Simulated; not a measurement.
# TaN (zincblende): one cell, many starting occupations (series 2), part 2 of 4

DFT+U has many self-consistent solutions. How far apart do the states of TaN (zincblende) lie when only the starting occupations change? Cell and atoms stay fixed. This structure was made by substitution into a known type, so it needn't be the compound's stable form.

DFT r²SCAN+U (U = 4 eV, J = 0.9 eV on Ta d), plane waves, PAW, no spin–orbit coupling unless a run says so. The steps go on from the part before.

## (4) Random orbitals: single harmonics, first filling

input.yaml reads:

```yaml
crystal:
  lattice:
    - [0.0, 2.49114377, 2.49114377]
    - [2.49114377, 0.0, 2.49114377]
    - [2.49114377, 2.49114377, 0.0]
  atoms:
    - { symbol: Ta, position: [0.0, 0.0, 0.0], spin: 2.0 }
    - { symbol: "N", position: [0.25, 0.25, 0.25] }
basis:
  ecutwfc: 500
  ecutrho_ratio: 4
kpoints:
  mp_grid: { grid: [7, 7, 7] }
hamiltonian:
  xc: r2scan
  hubbard:
    sites:
      - { site: 0, l: d, u: 4.0, j: 0.9, starting_ns: [{ spin: up, occupation_matrix: s0up }, { spin: down, occupation_matrix: s0down }] }
    occupation_matrices:
      s0up:
        matrix:
          - [0.97, 0.0, 0.0, 0.0, 0.0]
          - [0.0, 0.97, 0.0, 0.0, 0.0]
          - [0.0, 0.0, 0.02, 0.0, 0.0]
          - [0.0, 0.0, 0.0, 0.02, 0.0]
          - [0.0, 0.0, 0.0, 0.0, 0.02]
      s0down:
        matrix:
          - [0.02, 0.0, 0.0, 0.0, 0.0]
          - [0.0, 0.02, 0.0, 0.0, 0.0]
          - [0.0, 0.0, 0.02, 0.0, 0.0]
          - [0.0, 0.0, 0.0, 0.02, 0.0]
          - [0.0, 0.0, 0.0, 0.0, 0.02]
    ns_hold: until_converged
scf:
  occupations: { method: gaussian, width: 0.05 }
  lower_state_search: "off"
  max_iter: 150
output:
  forces: true
  stress: true
  eigenvalues: true
  populations: true
  hubbard: { sites: [{ site: 0, l: d }] }
magnetization:
  spin_polarized: true
```

The typed matrices put 0.97 on the chosen orbitals and 0.02 on the others, and are held until the SCF converges, then released.

Started as:

```
> dft run input.yaml --threads 2 --pin off --max-ram 3072MiB --backend cpu --events-out ev --progress --plain --runs-dir out
```

What it wrote:

```text
Warning: crystal.symmetry: narrowed to the stabiliser of the occupation matrices — unitary ops 24 → 4; lowered by the specified shell (site 0, l: d); largest admitted image defect 4.4e-16, smallest excluded 7.1e-1 — at a splitting's scale: the group the occupation matrices' own texture admits
Warning: RAYON_NUM_THREADS=2 ignored (pool sized by the plan → 2); use --threads N
Ta: projections on atomic orbitals take those of the free atom [Kr 4d10 4f14] 5s2 5p6 5d3 6s2, of charge +0.00 (hamiltonian.pseudopotentials.projection_atoms); the dataset's partial waves leave at most 6.0e-5 of an orbital's norm unspanned inside its sphere
N: projections on atomic orbitals take those of the free atom [He] 2s2 2p3, of charge +0.00 (hamiltonian.pseudopotentials.projection_atoms); the dataset's partial waves leave at most 9.3e-9 of an orbital's norm unspanned inside its sphere
Engine: dft, aarch64-unknown-linux-gnu
Pseudopotentials: kind: paw
Pseudopotential: Ta, paw, valence charge 13, recommended cutoff 500 eV (meta_gga), Ta.paw
Pseudopotential: N, paw, valence charge 5, recommended cutoff 500 eV (meta_gga), N.paw
Functional definition: r2SCAN
  parameter k0 = 0.174
  parameter k1 = 0.065
  parameter a1 = 4.9479
  exchange = r2scan_x(k0 = k0, k1 = k1, a1 = a1)
  correlation = r2scan_c
Crystal: 2 atoms, lattice volume = 30.919 Å³
Basis set: ecut = 500 eV, 749 PW (Γ), exchange–correlation on 108×108×108 points (64 copies of the dense FFT grid, shifted against one another)
Bands: 14, of which v1, the nominal top of the filled ones, is band 9 counted from 1 (8 counted from 0)
Symmetry: 4 space group operations
k-points: 64 of 343 (time reversal used)
Non-local potential: Ta, projectors of the file, l = 0: 3, l = 1: 2, l = 2: 2, l = 3: 1
Non-local potential: N, projectors of the file, l = 0: 2, l = 1: 2, l = 2: 1
PAW form: soft (Blöchl's): semilocal exchange-correlation on the pseudo side does not see the compensation charge
PAW frozen core: Ta, regenerated for the run's functional (the file was generated under x = pbe(κ = 0.804, μ = 0.2195149727645171), c = pbe(β = 0.06672455060314922))
PAW frozen core: N, regenerated for the run's functional (the file was generated under x = pbe(κ = 0.804, μ = 0.2195149727645171), c = pbe(β = 0.06672455060314922))
PAW one-centre angular grid: Ta, 590 points (default); XC on 160 Gauss nodes
PAW one-centre angular grid: N, 302 points (default); XC on 160 Gauss nodes
Initial density: superposition of atomic densities (chi_scale 0.1, normalization cell, long waves kept (reshape's long-wave potential 0.00 eV rms))
Starting moments: Σ|m| = 2 μB on 1 of 2 sites
Initial wavefunctions: pseudopotential atomic-orbital guess
Functional: x = r2scan, c = r2scan; τ floored in thin density (d = 2e-4 eV/Å³)
SCF iter   1: F=—  HF=-10325.530494 eV  |F-HF|=—  |Δ(HF+E_count)|=         —  Δρ=6.10e-2 (↑6.05e-2 ↓6.10e-2)  dr2=1.93e0  dr2_τ=1.22e-1  dr2_m=6.85e-1  M=1.303 μB ∫|m|=1.401 μB  β_m=0.30  ethr=3.10e-3  ⟨swp⟩=6.0  Hψ=9441  notcnv=0
preconditioner: auto → none  [metal: Δε(μ)=0.005 eV  Ē_g=11.280 eV  σ=0.050 eV  W_gap=0.06  n_scr=8 (ndim 8)  ℏωp=21.1 eV  f_vac=0.000  D(μ)=1.81/eV (n_scr^D=14)  sad-step TF]
SCF iter   2: F=—  HF=-10325.633194 eV  |F-HF|=—  |Δ(HF+E_count)|=   1.03e-1  Δρ=4.26e-2 (↑4.19e-2 ↓4.26e-2)  dr2=6.68e-1  dr2_τ=1.71e-2  dr2_m=3.57e-1  M=1.260 μB ∫|m|=1.363 μB  β_m=0.30  ethr=3.10e-3  ⟨swp⟩=2.5  Hψ=3651  notcnv=0  defer=85  κ⁻¹=1.0e0(r=1)
SCF iter   3: F=—  HF=-10325.756857 eV  |F-HF|=—  |Δ(HF+E_count)|=   1.24e-1  Δρ=2.88e-2 (↑2.76e-2 ↓2.88e-2)  dr2=8.51e-2  dr2_τ=1.03e-2  dr2_m=1.87e-1  M=1.220 μB ∫|m|=1.349 μB  β_m=0.30  ethr=3.10e-3  ⟨swp⟩=2.1  Hψ=2768  notcnv=0  defer=85  κ⁻¹=1.6e-2(r=2)
SCF iter   4: F=—  HF=-10325.855538 eV  |F-HF|=—  |Δ(HF+E_count)|=   9.87e-2  Δρ=1.94e-2 (↑1.94e-2 ↓1.84e-2)  dr2=2.72e-3  dr2_τ=2.51e-3  dr2_m=1.00e-1  M=1.209 μB ∫|m|=1.341 μB  β_m=0.30  ethr=4.73e-4  ⟨swp⟩=2.9  Hψ=3980  notcnv=0  defer=90  κ⁻¹=3.7e-4(r=3)
SCF iter   5: F=—  HF=-10325.896782 eV  |F-HF|=—  |Δ(HF+E_count)|=   4.12e-2  Δρ=1.40e-2 (↑1.40e-2 ↓1.33e-2)  dr2=8.04e-4  dr2_τ=1.20e-3  dr2_m=5.26e-2  M=1.208 μB ∫|m|=1.344 μB  β_m=0.30  ethr=1.51e-5  ⟨swp⟩=2.0  Hψ=3243  notcnv=0  defer=90  κ⁻¹=3.6e-4(r=4)
SCF iter   6: F=—  HF=-10325.919745 eV  |F-HF|=—  |Δ(HF+E_count)|=   2.30e-2  Δρ=1.00e-2 (↑1.00e-2 ↓9.84e-3)  dr2=7.21e-5  dr2_τ=6.47e-4  dr2_m=2.79e-2  M=1.206 μB ∫|m|=1.344 μB  β_m=0.30  ethr=4.47e-6  ⟨swp⟩=2.0  Hψ=3137  notcnv=0  defer=90  κ⁻¹=1.0e-5(r=5)
SCF iter   7: F=—  HF=-10325.932369 eV  |F-HF|=—  |Δ(HF+E_count)|=   1.26e-2  Δρ=7.25e-3 (↑7.25e-3 ↓7.24e-3)  dr2=2.60e-5  dr2_τ=3.53e-4  dr2_m=1.49e-2  M=1.203 μB ∫|m|=1.344 μB  β_m=1.20  ethr=4.01e-7  ⟨swp⟩=3.5  Hψ=3598  notcnv=0  defer=90
Mixer restart at iter 7: flushing history
spin-set hold released at iteration 7 (site moments contracting): the magnetisation degrees of freedom join the quasi-Newton model from the next iteration; the mixer history was flushed
SCF iter   8: F=—  HF=-10325.947621 eV  |F-HF|=—  |Δ(HF+E_count)|=   1.53e-2  Δρ=9.03e-4 (↑9.03e-4 ↓6.21e-4)  dr2=1.40e-4  dr2_τ=4.96e-5  dr2_m=1.22e-4  M=1.190 μB ∫|m|=1.338 μB  β_m=1.20  ethr=1.44e-7  ⟨swp⟩=3.9  Hψ=4801  notcnv=0  defer=90  κ⁻¹=1.0e0(r=1)
SCF iter   9: F=—  HF=-10325.948255 eV  |F-HF|=—  |Δ(HF+E_count)|=   6.34e-4  Δρ=3.48e-4 (↑3.48e-4 ↓2.84e-4)  dr2=7.13e-5  dr2_τ=1.16e-6  dr2_m=2.46e-6  M=1.187 μB ∫|m|=1.336 μB  β_m=1.20  ethr=1.44e-7  ⟨swp⟩=2.2  Hψ=3139  notcnv=0  defer=90  κ⁻¹=8.3e-3(r=2)
[... 31 lines left out ...]
SCF iter  40: F=-10326.966894 eV  HF=-10326.966889 eV  |F-HF|=5.04e-6  |Δ(HF+E_count)|=   5.96e-7  Δρ=1.05e-4 (↑1.05e-4 ↓4.19e-5)  dr2=2.07e-6  dr2_τ=9.68e-8  dr2_m=9.51e-7  M=0.849 μB ∫|m|=0.934 μB  β_m=1.20  ethr=4.43e-11  ⟨swp⟩=4.1  Hψ=4622  notcnv=0  defer=93  κ⁻¹=4.3e-5(r=8)
SCF iter  41: F=-10326.966894 eV  HF=-10326.966890 eV  |F-HF|=4.63e-6  |Δ(HF+E_count)|=   2.66e-7  Δρ=1.02e-4 (↑1.02e-4 ↓3.94e-5)  dr2=1.93e-6  dr2_τ=8.81e-8  dr2_m=8.62e-7  M=0.849 μB ∫|m|=0.934 μB  β_m=1.20  ethr=4.43e-11  ⟨swp⟩=3.1  Hψ=4065  notcnv=0  defer=93  κ⁻¹=3.8e-5(r=8)
SCF iter  42: F=-10326.966888 eV  HF=-10326.966887 eV  |F-HF|=1.47e-6  |Δ(HF+E_count)|=   3.04e-6  Δρ=5.14e-5 (↑5.14e-5 ↓2.48e-5)  dr2=6.19e-7  dr2_τ=2.00e-8  dr2_m=1.76e-7  M=0.849 μB ∫|m|=0.933 μB  β_m=1.20  ethr=4.43e-11  ⟨swp⟩=5.2  Hψ=5541  notcnv=0  defer=93  κ⁻¹=2.2e-5(r=8)
SCF iter  43: F=-10326.966890 eV  HF=-10326.966889 eV  |F-HF|=1.08e-6  |Δ(HF+E_count)|=   2.34e-6  Δρ=4.52e-5 (↑4.52e-5 ↓2.38e-5)  dr2=5.55e-7  dr2_τ=1.58e-8  dr2_m=1.30e-7  M=0.849 μB ∫|m|=0.933 μB  β_m=1.20  ethr=4.43e-11  ⟨swp⟩=3.2  Hψ=4096  notcnv=0  defer=94  κ⁻¹=4.6e-5(r=8)
SCF iter  44: F=-10326.966889 eV  HF=-10326.966889 eV  |F-HF|=5.43e-7  |Δ(HF+E_count)|=   2.13e-7  Δρ=2.67e-5 (↑2.67e-5 ↓1.64e-5)  dr2=2.45e-7  dr2_τ=4.21e-9  dr2_m=2.43e-8  M=0.848 μB ∫|m|=0.933 μB  β_m=1.20  ethr=4.43e-11  ⟨swp⟩=3.3  Hψ=4072  notcnv=0  defer=94  κ⁻¹=4.0e-5(r=8)
iter 45 did not close the SCF: its close was put off for a magnetic moment that had not settled (scf_convergence_deferred on its scf_iter line)
SCF iter  45: F=-10326.966898 eV  HF=-10326.966898 eV  |F-HF|=7.14e-8  |Δ(HF+E_count)|=   8.99e-6  Δρ=9.37e-6 (↑9.37e-6 ↓6.42e-6)  dr2=1.99e-8  dr2_τ=1.16e-9  dr2_m=8.80e-9  M=0.848 μB ∫|m|=0.933 μB  β_m=1.20  ethr=4.43e-11  ⟨swp⟩=5.2  Hψ=10681  notcnv=0  κ⁻¹=6.3e-5(r=8)
iter 46 did not close the SCF: its close was put off for a magnetic moment that had not settled (scf_convergence_deferred on its scf_iter line)
SCF iter  46: F=-10326.966899 eV  HF=-10326.966899 eV  |F-HF|=7.23e-9  |Δ(HF+E_count)|=   1.51e-6  Δρ=4.70e-6 (↑4.70e-6 ↓3.67e-6)  dr2=7.54e-9  dr2_τ=1.92e-10  dr2_m=1.90e-9  M=0.849 μB ∫|m|=0.933 μB  β_m=1.20  ethr=4.43e-11  ⟨swp⟩=3.5  Hψ=9330  notcnv=0  κ⁻¹=1.9e-4(r=8)
SCF iter  47: F=-10326.966900 eV  HF=-10326.966900 eV  |F-HF|=8.52e-9  |Δ(HF+E_count)|=   3.52e-7  Δρ=2.51e-6 (↑2.51e-6 ↓2.01e-6)  dr2=1.75e-9  dr2_τ=6.66e-11  dr2_m=6.15e-10  M=0.849 μB ∫|m|=0.933 μB  ethr=4.19e-11  ⟨swp⟩=2.7  Hψ=7855  notcnv=0
WARN: hamiltonian.hubbard: on 1 of 2 specified blocks the occupation matrix of this SCF's result fails the test of the specified filling. At site 0 ↑ (sites count from 0 in the list of atoms of the cell that this SCF solves) the least filled combination of the orbitals specified full has occupation 0.405, and the fullest combination of the orbitals specified empty has occupation 0.422; the filling counts as kept where the first is at least 0.75 and exceeds the second by more than 0.25. The state of this SCF's result may not hold the specified filling, though these bounds can also misjudge a state that does. This warning does not say which state is lower in energy, or whether the specified filling is a self-consistent state at all; see hamiltonian.hubbard.sites[].starting_ns, Limitations, and scf.initial_density.shell_occupations in the input reference
SCF 1 converged in 47 iterations: F = -10326.966900 eV  dr2 = 1.75e-9
this state was not tested for a lower state beside it, because the mixer in use, unlike msr1, does not test its closes by its own steps (another_mixer; see scf.mixing.algorithm and scf.lower_state_search)
SCF converged after 47 iterations
Magnetization: 0.8487 μB (9.4244 up, 8.5756 down)
Absolute magnetization: 0.9353 μB (∫|ρ↑−ρ↓|, with the PAW one-centre terms)
Spin contamination: 0.0724 ħ² per cell (⟨S²⟩ above its minimum at these occupations)
Per-site moments (μB) at R_I (Å): [(0.43491901689329604, 0.8899249380859772), (-0.012251108990988782, 0.8899249380859772)]
Free energy (F): -10326.966900 eV
Harris-Foulkes:  -10326.966900 eV  (|F-HF|=8.52e-9)
Internal energy: -10326.965378 eV  (E = F + TS)
E sigma→0 (E₀):  -10326.966139 eV
Entropy (-TS):   -0.001521 eV (-0.761 meV/atom)
Fermi energy:    13.782439 eV
--- Per-component energies (eV) ---
  E_band       = -184.483882
  E_kinetic    = 492.912950
  E_local      = -953.160038  (includes V_loc(G=0)·N_el)
  E_nonlocal   = 58.369688
  E_hartree    = 321.843217
  E_xc         = -261.995911
  E_vxc        = -303.610942  (∫ρ·V_xc dr)
  E_hubbard    = 2.756928  (on-site DFT+U / exact-exchange correction)
  E_vhub       = 0.092957  (the Hubbard potential's part of the band-sum identity)
  E_paw        = -8550.905198  (= ΣΔE_a)
  E_vpaw       = -138.745280  (= ΣTr[D̂ρ^β])
  E_aug_tail   = 0.000106  (compensation charges beyond the density's cutoff)
  E_vtau       = 15.970407  (kinetic-family band-sum trace: ∫τ·v_τ [+ j·A + Jᵃ·Aᵃ] dr)
  E_ewald      = -1436.001276
  E_core_change = -0.785845  (= ΣΔE_core)
  E_smearing   = -0.001521  (= −TS)
  E_closure    = 0.000000  (closes the sum)
  Σ components = -10326.966900   (vs F -10326.966900, Δ=0.00e0)
--- DFT+U+J on-site energies (Liechtenstein; fll double counting; per corrected site; eV) ---
  site 0 (l=d): U=4.0000  J=0.9000  Tr N=3.4973  E_int=18.873399  E_dc=16.116471  E_U=2.756928
--- Specified on-site occupations, and those of the state reported ---
  electrons in the specified blocks: 2.1000 specified, 3.4973 found
  site 0 (l=d) ↑: largest change of an orbital's occupation 0.5647; electrons 2.0000 specified, 2.1873 found; spectral distance 0.7493
  site 0 (l=d) ↓: largest change of an orbital's occupation 0.3430; electrons 0.1000 specified, 1.3101 found; spectral distance 0.6007
--- Forces (eV/Å), atoms counted from 1 ---
  atom   1  Ta     0.00000000     0.00000000     0.00000000
  atom   2  N      0.00000000     0.00000000     0.00000000
  max |Σ_I F_I| component: 0.00e0 eV/Å
--- Stress (GPa, compression-positive) ---
      -18.001742       0.000000       0.000000
        0.000000     -18.355278       0.000000
        0.000000       0.000000     -18.964401
  P = ⅓ Tr σ = -18.4405 GPa (-184.405 kbar)
--- Band table (eV; the first three rows and the last of 128) ---
  k-point 0 ↑: bands = ["-57.5238", "-23.4173", "-23.3185", "-23.2934", "-3.4933", "7.5713", "7.6775", "8.2896", "12.1042", "12.5675", "15.0738", "19.0262", "19.1521", "19.9772"]
  k-point 1 ↑: bands = ["-57.5216", "-23.4418", "-23.3417", "-23.3077", "-3.3002", "7.3585", "7.7359", "8.2808", "12.0302", "13.5754", "14.9055", "18.6988", "19.1585", "19.9823"]
  k-point 2 ↑: bands = ["-57.5152", "-23.5223", "-23.3805", "-23.3262", "-2.8755", "7.0856", "7.8717", "8.4517", "12.2267", "14.8346", "15.1483", "17.8466", "18.6810", "19.5574"]
  k-point 63 ↓: bands = ["-57.1360", "-23.3067", "-22.7641", "-22.6971", "-2.2541", "7.2784", "9.3581", "9.4429", "11.9259", "15.9555", "16.8627", "17.7068", "18.5250", "23.0509"]
Occupation matrices written to <dir>
--- Löwdin populations: 2 sites ---
  site symbol       q [e]    m [muB]
     0     Ta     12.0096     0.8952
     1      N      5.8571    -0.0432
  spilling = 0.007406 (of n_electrons = 18.000000)
--- Occupation matrices: 1 shell (run DFT+U table (all-electron-ortho-atomic); ε = 8.66e-3) ---
  Ta0 d_5D: site group Td (-43m)
  Ta0 d_5D up     Tr n = 2.1873  λ = 0.159 0.314 0.405 0.422 0.887  [x2-y2 0.80 (E 1.00) E(1.00) | yz 1.00 (T2 1.00) T2(1.00) | xz 1.00 (T2 1.00) T2(1.00) | xy 1.00 (T2 1.00) T2(1.00) | z2 0.80 (E 1.00) E(1.00)]
  Ta0 d_5D dn     Tr n = 1.3101  λ = 0.091 0.152 0.344 0.361 0.363  [z2 0.79 (E 1.00) E(1.00) | x2-y2 0.79 (E 1.00) E(1.00) | yz 1.00 (T2 1.00) T2(1.00) | 2× xz 0.50 (T2 1.00) T2(1.00)]
  specified occupation → Ta0 d_5D up: matrix, ‖Δ‖_F = 0.9332, Tr Δ = -0.1873, displaced = 1.0191, d_λ = 0.7493; orbital distance = 1.5497
  specified occupation → Ta0 d_5D dn: matrix, ‖Δ‖_F = 0.6007, Tr Δ = -1.2101, displaced = 0.6050, d_λ = 0.6007; orbital distance = 0.0000
  Tr n, λ and their labels are of the run-group-symmetrised matrices; stabiliser: 4 of 48 elements of G0×{1,Θ} (closed), max defect 4.6e-16 at τ = 1.8e-3
```

Wall time 77 s (2 threads of Arm Neoverse N1, shared host); peak memory 0.46 GiB.

Result: no gap, pressure -18.4 GPa, moments in spheres Ta 0.43 μB, largest force component 0.00 eV/Å, 4 symmetry operations imposed. The program reports that the typed filling wasn't kept.

How the shells are filled (orbitals counted by the eigenvalues of the occupation matrices):

```tsv
shell	channel	electrons	over 0.8	0.2 to 0.8	under 0.2
Ta 5d (atom 1)	up	2.19	1	3	1
Ta 5d (atom 1)	down	1.31	0	3	2
```

(Continued in part 3 of 4.)
